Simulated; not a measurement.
# AlBO3: what a guessed cell relaxes into, part 3 of 3

Aim: relax a trial structure of AlBO3 and see where it ends.

DFT PBE, scalar-relativistic, plane waves, PAW. The steps go on from the part before.

## Step 4: Final relaxation

The end of the coarse run is made exact in the group found at a tolerance of 0.06 Å and reduced to its primitive cell.

File input.yaml:

```yaml
crystal:
  lattice:
    - [8.5922154847, 0.0, 0.0]
    - [0.0, 8.5922154847, 0.0]
    - [0.0, 0.0, 8.5922154847]
  atoms:
    - { symbol: Al, position: [0.875, 0.875, 0.875] }
    - { symbol: Al, position: [0.625, 0.125, 0.375] }
    - { symbol: Al, position: [0.125, 0.375, 0.625] }
    - { symbol: Al, position: [0.375, 0.625, 0.125] }
    - { symbol: B, position: [0.375, 0.375, 0.375] }
    - { symbol: B, position: [0.125, 0.625, 0.875] }
    - { symbol: B, position: [0.625, 0.875, 0.125] }
    - { symbol: B, position: [0.875, 0.125, 0.625] }
    - { symbol: O, position: [0.0126177989, 0.7373822011, 0.875] }
    - { symbol: O, position: [0.7373822011, 0.875, 0.0126177989] }
    - { symbol: O, position: [0.875, 0.0126177989, 0.7373822011] }
    - { symbol: O, position: [0.4873822011, 0.2626177989, 0.375] }
    - { symbol: O, position: [0.625, 0.9873822011, 0.2373822011] }
    - { symbol: O, position: [0.7626177989, 0.125, 0.5126177989] }
    - { symbol: O, position: [0.2626177989, 0.375, 0.4873822011] }
    - { symbol: O, position: [0.125, 0.5126177989, 0.7626177989] }
    - { symbol: O, position: [0.9873822011, 0.2373822011, 0.625] }
    - { symbol: O, position: [0.375, 0.4873822011, 0.2626177989] }
    - { symbol: O, position: [0.2373822011, 0.625, 0.9873822011] }
    - { symbol: O, position: [0.5126177989, 0.7626177989, 0.125] }
basis:
  ecutwfc: 420
kpoints:
  mp_grid: { grid: [4, 4, 4] }
hamiltonian:
  xc: pbe
scf:
  occupations: { method: gaussian, width: 0.02 }
output:
  forces: true
  stress: true
  eigenvalues: true
  write_density: true
  write_potential: true
  elf: true
  volumetric_format: npy
relax:
  adjacent_minimum: "off"
  f_tol: 0.01
  max_steps: 80
  cell: { stress_tol: 0.05 }
```

Launch:

```console
$ dft run input.yaml --threads 1 --pin off --max-ram 2560MiB --backend cpu --events-out ev --progress --plain --runs-dir out
```

The log of the run:

```text
Warning: RAYON_NUM_THREADS=1 ignored (pool sized by the plan → 1); use --threads N
Engine: dft, aarch64-unknown-linux-gnu
Pseudopotentials: kind: paw
Pseudopotential: Al, paw, valence charge 3, recommended cutoff 420 eV (normal), Al.paw
Pseudopotential: B, paw, valence charge 3, recommended cutoff 420 eV (normal), B.paw
Pseudopotential: O, paw, valence charge 6, recommended cutoff 420 eV (normal), O.paw
Functional definition: PBE
  parameter kappa = 0.804
  parameter beta = 0.06672455060314922
  exchange = pbe_x(kappa = kappa, mu = beta*pi^2/3)
  correlation = pbe_c(beta = beta)
Crystal: 20 atoms, lattice volume = 634.330 Å³
Basis set: ecut = 420 eV, 12533 PW (Γ), exchange–correlation on 120×120×120 points (8 copies of the dense FFT grid, shifted against one another)
Bands: 68, of which v1, the nominal top of the filled ones, is band 48 counted from 1 (47 counted from 0)
Symmetry: 24 space group operations
Space group: P4132 (ITA 213), of the structure as read, at distance tolerance 8.6e-5 Å
k-points: 10 of 64
Non-local potential: Al, projectors of the file, l = 0: 2, l = 1: 2, l = 2: 1
Non-local potential: B, projectors of the file, l = 0: 2, l = 1: 2, l = 2: 1
Non-local potential: O, projectors of the file, l = 0: 2, l = 1: 2, l = 2: 1
PAW form: soft (Blöchl's): semilocal exchange-correlation on the pseudo side does not see the compensation charge
PAW one-centre angular grid: Al, 110 points (default); XC on 64 Gauss nodes
PAW one-centre angular grid: B, 110 points (default); XC on 64 Gauss nodes
PAW one-centre angular grid: O, 110 points (default); XC on 64 Gauss nodes
Initial density: superposition of atomic densities (neutral atoms: chi_scale 0, normalization atom), corrected by the library's trained network
Initial wavefunctions: pseudopotential atomic-orbital guess
Functional: x = pbe(κ = 0.804, μ = 0.2195149727645171), c = pbe(β = 0.06672455060314922)
SCF iter   1: F=—  HF=-9601.100987 eV  |F-HF|=—  |Δ(HF+E_count)|=         —  Δρ=2.40e-3  dr2=2.58e-2  ethr=1.77e-3  ⟨swp⟩=7.0  Hψ=3400  notcnv=0  defer=50
preconditioner: auto → Resta (q_TF=auto, 1.992 Å⁻¹)  ε∞=2.1  [insulator: Δε(μ)=4.191 eV  Ē_g=13.765 eV  σ=0.020 eV  W_gap=1.00  n_scr=80 (ndim 8)  ℏωp=14.4 eV  f_vac=0.554  D(μ)=0.00/eV (n_scr^D=0)  ε∞_Penn≈2.1  vacuum switching on, ρ_ref=1.4e-2 e/Å³]
SCF iter   2: F=—  HF=-9601.112110 eV  |F-HF|=—  |Δ(HF+E_count)|=   1.11e-2  Δρ=1.08e-3  dr2=3.64e-3  ethr=2.69e-5  ⟨swp⟩=3.8  Hψ=1279  notcnv=0  defer=131
SCF iter   3: F=—  HF=-9601.115920 eV  |F-HF|=—  |Δ(HF+E_count)|=   3.81e-3  Δρ=3.66e-4  dr2=7.06e-4  ethr=3.80e-6  ⟨swp⟩=2.6  Hψ=1006  notcnv=0  defer=131
SCF iter   4: F=—  HF=-9601.116240 eV  |F-HF|=—  |Δ(HF+E_count)|=   3.20e-4  Δρ=7.57e-5  dr2=2.61e-5  ethr=7.35e-7  ⟨swp⟩=2.0  Hψ=978  notcnv=0  defer=131
SCF iter   5: F=—  HF=-9601.116639 eV  |F-HF|=—  |Δ(HF+E_count)|=   3.99e-4  Δρ=2.01e-5  dr2=1.37e-6  ethr=2.71e-8  ⟨swp⟩=2.5  Hψ=1184  notcnv=0  defer=131
SCF iter   6: F=—  HF=-9601.116640 eV  |F-HF|=—  |Δ(HF+E_count)|=   6.08e-7  Δρ=7.99e-6  dr2=3.49e-7  ethr=1.43e-9  ⟨swp⟩=2.1  Hψ=1011  notcnv=0  defer=131
SCF iter   7: F=-9601.116640 eV  HF=-9601.116640 eV  |F-HF|=8.55e-9  |Δ(HF+E_count)|=   9.47e-8  Δρ=1.76e-6  dr2=1.34e-8  ethr=1.04e-10  ⟨swp⟩=22.3  Hψ=6222  notcnv=0
SCF 1 converged in 7 iterations: F = -9601.116640 eV  dr2 = 1.34e-8
relax step   1: F+E_penalty+E_count = -9601.11663994 eV  Δ(F+E_penalty+E_count) = +0.000e0 eV  max|allowed force component| = 2.000e-4 eV/Å  Δτ_max = 0.0000 Å  P = +0.057 GPa  Ω = 634.330 Å³  (7 SCF iters, dr2 threshold 1.00e-7 eV, accepted)
[... 11 lines left out ...]
relax step   2: F+E_penalty+E_count = -9601.11626131 eV  Δ(F+E_penalty+E_count) = +3.786e-4 eV  max|allowed force component| = 2.421e-3 eV/Å  Δτ_max = 0.0000 Å  P = +0.025 GPa  Ω = 634.644 Å³  energy of the carried Pulay correction = -4.592e-4 eV  (5 SCF iters, dr2 threshold 8.21e-9 eV, accepted)
[... 9 lines left out ...]
relax step   3: F+E_penalty+E_count = -9601.11705408 eV  Δ(F+E_penalty+E_count) = -7.928e-4 eV  max|allowed force component| = 2.437e-3 eV/Å  Δτ_max = 0.0000 Å  P = +0.027 GPa  Ω = 634.644 Å³  stress off target by 2.69e-2 GPa  SCF on the basis re-selected at this cell (its energy is not comparable with the rows above)  (4 SCF iters)
basis re-selected at this cell: Δ(F+E_penalty+E_count) = -7.928e-4 eV, ΔP = +0.001 GPa vs the last step (what re-selecting the basis moved, of the pressure what is left beyond the Pulay correction that the steps carried, after the strain that the cell walked since its last selection, with what the two solves' SCF thresholds leave and, on support functions, any second-order correction that the steps lacked; it is no measure of the basis error at this ecutwfc). This SCF's stress stands 2.69e-2 GPa from its target on what of the cell is left free (relax.cell.stress_tol is 5.00e-2 GPa) and its largest allowed force component is 2.44e-3 eV/Å (relax.f_tol is 1.00e-2 eV/Å): within both
WARN: The output density's exchange-correlation potential varies sharply where the density is thin. Do not read a vacuum level from v_tot or v_xc, or from such a field of the output density. On a cell that repeats whose density bears no net charge and no dipole along the vacuum's axis use v_es (v_loc + v_h of the components); under efield.dipole_correction with no amplitude use v_es + v_field, which holds any external_charges[].barrier, or the levels of the report's work_function block, which leave it out; under a non-zero efield.amplitude the vacuum is tilted and has no level; on a cell that repeats and bears such a dipole with no correction it is tilted too, and efield.dipole_correction with no amplitude gives each side of its ramp a level where efield: is served; in a cell that repeats whose density bears a net charge (total_charge, or a fill off its count) it is curved and has none; of a slab under crystal.periodic whose density bears no net charge use v_es, which has a level on each side, short of where the two are joined; of another it falls or rises all the way out and has none; of a slab beside external_charges read slab_vacuum_level instead, which it has where they leave it neutral. The grid or the basis barely resolves most such structure, and the values can differ between equally converged runs; as a rule a tighter scf.convergence.dr2_threshold does not remove it. Where the density itself ripples (under the LDA too) a higher basis.ecutwfc lessens it. The files hold the spikes' plane waves up to the density's cutoff. Files: v_tot_of_output_density and the like, and their columns of v_z.tsv (output.write_potential); v_xc_of_output_density and the like, and their columns of v_comp_z.tsv (output.write_potential_components). Measured: with its Gaussian average of σ = 0.25 Å subtracted twice, the exchange-correlation potential is over 0.1 eV at 6568 of the grid points where the equally averaged density (valence and model cores) is under 1e-3 e/Å³, and 1.19 eV at the most among them, at an averaged density of 4.3e-5 e/Å³. The input density's (outcome.potential() and, of a run that writes arrays, v_tot and v_xc) is over 0.1 eV, so measured, at 6568 points of its own thin density, 1.19 eV at the most. See output.write_potential in the manual, Limitations
SCF converged after 4 iterations
Free energy (F): -9601.117054 eV
Harris-Foulkes:  -9601.117054 eV  (|F-HF|=1.00e-10)
Internal energy: -9601.117054 eV  (E = F + TS)
E sigma→0 (E₀):  -9601.117054 eV
Fermi energy:    -1.143200 eV
--- Per-component energies (eV) ---
  E_band       = -943.735317
  E_kinetic    = 2412.955265
  E_local      = -11559.880428  (includes V_loc(G=0)·N_el)
  E_nonlocal   = 666.596799
  E_hartree    = 4696.651302
  E_xc         = -1166.168626
  E_vxc        = -1387.984491  (∫ρ·V_xc dr)
  E_paw        = -4094.055736  (= ΣΔE_a)
  E_vpaw       = -468.757375  (= ΣTr[D̂ρ^β])
  E_aug_tail   = 0.030963  (compensation charges beyond the density's cutoff)
  E_ewald      = -557.246593
  E_smearing   = -0.000000  (= −TS)
  E_closure    = 0.000000  (closes the sum)
  Σ components = -9601.117054   (vs F -9601.117054, Δ=0.00e0)
--- Forces (eV/Å), atoms counted from 1 ---
  atom   1  Al     0.00000000    -0.00000000    -0.00000000
  atom   2  Al    -0.00000000     0.00000000    -0.00000000
  atom   3  Al    -0.00000000    -0.00000000     0.00000000
  atom   4  Al     0.00000000    -0.00000000     0.00000000
  atom   5  B      0.00000000    -0.00000000    -0.00000000
  atom   6  B      0.00000000    -0.00000000     0.00000000
  atom   7  B      0.00000000    -0.00000000     0.00000000
  atom   8  B     -0.00000000     0.00000000    -0.00000000
  atom   9  O      0.00243703    -0.00243703     0.00000000
  atom  10  O     -0.00243703    -0.00000000     0.00243703
  atom  11  O     -0.00000000     0.00243703    -0.00243703
  atom  12  O     -0.00243703     0.00243703     0.00000000
  atom  13  O      0.00000000    -0.00243703    -0.00243703
  atom  14  O      0.00243703     0.00000000     0.00243703
  atom  15  O      0.00243703     0.00000000    -0.00243703
  atom  16  O      0.00000000     0.00243703     0.00243703
  atom  17  O     -0.00243703    -0.00243703    -0.00000000
  atom  18  O     -0.00000000    -0.00243703     0.00243703
  atom  19  O     -0.00243703    -0.00000000    -0.00243703
  atom  20  O      0.00243703     0.00243703    -0.00000000
  max |Σ_I F_I| component: 1.30e-18 eV/Å
--- Stress (GPa, compression-positive) ---
        0.026857       0.000000       0.000000
        0.000000       0.026857       0.000000
        0.000000       0.000000       0.026857
  P = ⅓ Tr σ = 0.0269 GPa (0.269 kbar)
--- Band table (eV; the first three rows and the last of 10) ---
  k-point 0: bands = ["-21.7297", "-21.5188", "-21.5188", "-21.5188", "-20.5480", "-20.5480", "-20.5480", "-20.2497", "-20.2497", "-20.2465", "-20.2465", "-20.2465", "-10.9975", "-10.0931", "-10.0931", "-10.0931", "-9.2313", "-9.2313", "-9.2313", "-8.4146", "-8.4146", "-8.4146", "-8.3056", "-8.3056", "-6.4440", "-6.4440", "-6.4440", "-6.0839", "-5.0866", "-5.0866", "-5.0866", "-4.8604", "-4.8604", "-4.7432", "-4.7432", "-4.7432", "-4.5150", "-4.5150", "-4.5150", "-4.3166", "-4.3166", "-3.8650", "-3.7693", "-3.7693", "-3.7693", "-3.2975", "-3.2975", "-3.2975", "0.9952", "2.7318", "2.7318", "2.7318", "3.0184", "3.0184", "3.0184", "4.1559", "4.3745", "4.3745", "4.3745", "4.7263", "4.7419", "4.7419", "4.7419", "4.9984", "4.9984", "4.9984", "5.4915", "5.6063"]
[... 3 lines left out ...]
--- Relaxed structure (2 steps of the walk, 2 accepted, 1 SCFs on fresh bases) ---
  F+E_penalty+E_count = -9601.11705408 eV   max|allowed force component| = 2.437e-3 eV/Å   (the final SCF, on the basis selected at the relaxed cell)
  cell:  # Å, volume = 634.6439 Å³
    - [8.5936308841683, -6.018531076210112e-36, -3.009265538105056e-36]
    - [2.0061770254033706e-36, 8.5936308841683, -1.7052504715928646e-35]
    - [1.0030885127016853e-36, -1.7052504715928646e-35, 8.5936308841683]
  atoms:
    - { symbol: Al, position: [0.875, 0.875, 0.875] }
    - { symbol: Al, position: [0.625, 0.125, 0.375] }
    - { symbol: Al, position: [0.125, 0.375, 0.625] }
    - { symbol: Al, position: [0.375, 0.625, 0.125] }
    - { symbol: B, position: [0.375, 0.375, 0.375] }
    - { symbol: B, position: [0.125, 0.625, 0.875] }
    - { symbol: B, position: [0.625, 0.875, 0.125] }
    - { symbol: B, position: [0.875, 0.125, 0.625] }
    - { symbol: O, position: [0.01261623729547166, 0.7373837627045284, 0.875] }
    - { symbol: O, position: [0.7373837627045284, 0.875, 0.01261623729547166] }
    - { symbol: O, position: [0.875, 0.01261623729547166, 0.7373837627045284] }
    - { symbol: O, position: [0.48738376270452843, 0.2626162372954716, 0.375] }
    - { symbol: O, position: [0.625, 0.9873837627045285, 0.23738376270452835] }
    - { symbol: O, position: [0.7626162372954717, 0.125, 0.5126162372954718] }
    - { symbol: O, position: [0.2626162372954716, 0.375, 0.48738376270452843] }
    - { symbol: O, position: [0.125, 0.5126162372954718, 0.7626162372954717] }
    - { symbol: O, position: [0.9873837627045285, 0.23738376270452835, 0.625] }
    - { symbol: O, position: [0.375, 0.48738376270452843, 0.2626162372954716] }
    - { symbol: O, position: [0.23738376270452835, 0.625, 0.9873837627045285] }
    - { symbol: O, position: [0.5126162372954718, 0.7626162372954717, 0.125] }
```

Run time: 2.3 min. Hardware: 1 thread of Arm Neoverse V2, shared host; peak memory 0.8 GiB.

Relaxation path:

| step | energy from step 1 (eV/cell) | largest force component (eV/Å) | pressure (GPa) | volume (Å³) |
| --- | --- | --- | --- | --- |
| 1 | 0.0000 | 0.0002 | 0.06 | 634.33 |
| 2 | 0.0004 | 0.0024 | 0.03 | 634.64 |
| 3 | -0.0004 | 0.0024 | 0.03 | 634.64 |

Step 1 is the start. Step 3 repeats the geometry before it on a plane-wave basis chosen anew for that cell, so its energy need not be comparable with the rows above.

|  | before | after | change |
| --- | --- | --- | --- |
| a (Å) | 8.592 | 8.594 | 0.0 % |
| b (Å) | 8.592 | 8.594 | 0.0 % |
| c (Å) | 8.592 | 8.594 | 0.0 % |
| volume (Å³/atom) | 31.72 | 31.73 | 0.0 % |
| shortest distance (Å) | 1.366 | 1.366 | 0.0 % |
| space group (0.01 Å) | P4_132 | P4_132 | same |

The run keeps the 24 symmetry operations of the start, so it could not have lowered the symmetry.

Density in a lattice plane of the grid's cell (edges 8.59 and 8.59 Å, at 0.125 of the third edge), which holds Al and B and O.

Values in e/Å³, 12 rows by 12 columns:
```
0.00 0.00 0.00 0.00 0.00 0.00 0.00 0.00 0.00 0.01 0.01 0.01
0.02 0.00 0.00 0.00 0.00 0.00 0.00 0.00 0.00 0.02 0.07 0.07
0.07 0.02 0.00 0.00 0.00 0.00 0.00 0.00 0.01 0.05 0.34 0.32
0.32 0.07 0.01 0.00 0.00 0.00 0.00 0.00 0.03 0.15 0.55 0.68
0.34 0.07 0.01 0.00 0.00 0.00 0.01 0.03 0.27 1.78 1.34 0.55
0.06 0.02 0.00 0.00 0.01 0.02 0.05 0.09 0.81 6.69 1.82 0.15
0.01 0.00 0.00 0.00 0.01 0.07 0.19 0.07 0.20 0.78 0.26 0.03
0.00 0.00 0.00 0.00 0.01 0.07 0.18 0.10 0.08 0.09 0.03 0.01
0.00 0.00 0.00 0.00 0.00 0.02 0.06 0.18 0.19 0.05 0.01 0.00
0.00 0.00 0.00 0.00 0.00 0.00 0.02 0.07 0.07 0.02 0.00 0.00
0.00 0.00 0.00 0.00 0.00 0.00 0.00 0.01 0.01 0.01 0.00 0.00
0.00 0.00 0.00 0.00 0.00 0.00 0.00 0.00 0.00 0.00 0.00 0.00
```
Columns run along the first of these edges and rows up along the second, over one cell in 12 and 12 even steps from the bottom left corner. Atoms in the plane (fractional): Al at (0.62, 0.38), B at (0.88, 0.62), O at (0.76, 0.51).

ELF in the same plane.

Ten even steps from ' ' (0.00) to '@' (0.84):
```
                                                
                                        ........
                                    ..::--==--::
                                    ::==++++==::
                                    ::++##**==..
..::::....                          ..==****--::
++++==::..                    ..::------..  ::++
##**==::                    ..==**%%@@@@**  ::##
++++--..              ..    ..**@@@@##%%@@**--++
::::..              ::----....**@@@@++**@@**::..
                  ..==****--  ..**@@@@@@@@++..  
                  ::++****--      ++%%%%##==..  
                ..::==++==..        ::--::..    
                  ..::::....  ..::::..          
                          ..--**##++--          
                          ..==****++--..        
                          ..--====--..          
                            ......              
                                                
                                                
```
Columns run along the first of these edges and rows up along the second, over one cell in 24 and 20 even steps from the bottom left corner. Atoms in the plane (fractional): Al at (0.62, 0.38), B at (0.88, 0.62), O at (0.76, 0.51).

Both are smooth fields of the valence electrons: close to the nuclei they are not physical.

The highest ELF values outside the cores: 0.87 on the B–O line, 0.6 Å from B; 0.86 beside O, off the lines to its neighbours, 0.7 Å from O.

## Step 5: What came out

The summary covers parts 1 to 3. Changes of volume or cell count from the first structure of part 1.

| quantity | value |
| --- | --- |
| symmetry at the end (tolerance 0.02 Å) | space group P4_132 (No. 213) |
| conventional cell | a = 8.594 Å, b = 8.594 Å, c = 8.594 Å, α = 90.00°, β = 90.00°, γ = 90.00° |
| volume | 31.73 Å³/atom |
| energy over the elements (uncorrected; H, N, O, F and Cl as molecules) | -2.39 eV/atom |
| gap on the mesh | 4.28 eV |

**Reading.** The space group P4_132 (No. 213) is kept, and the volume per atom grows by 13.2 % from the first guess. It lies below the elements, which doesn't yet make it stable: competing phases were not computed in this session. No finished test with a distortion of lower symmetry is shown, so the end may be a saddle point.
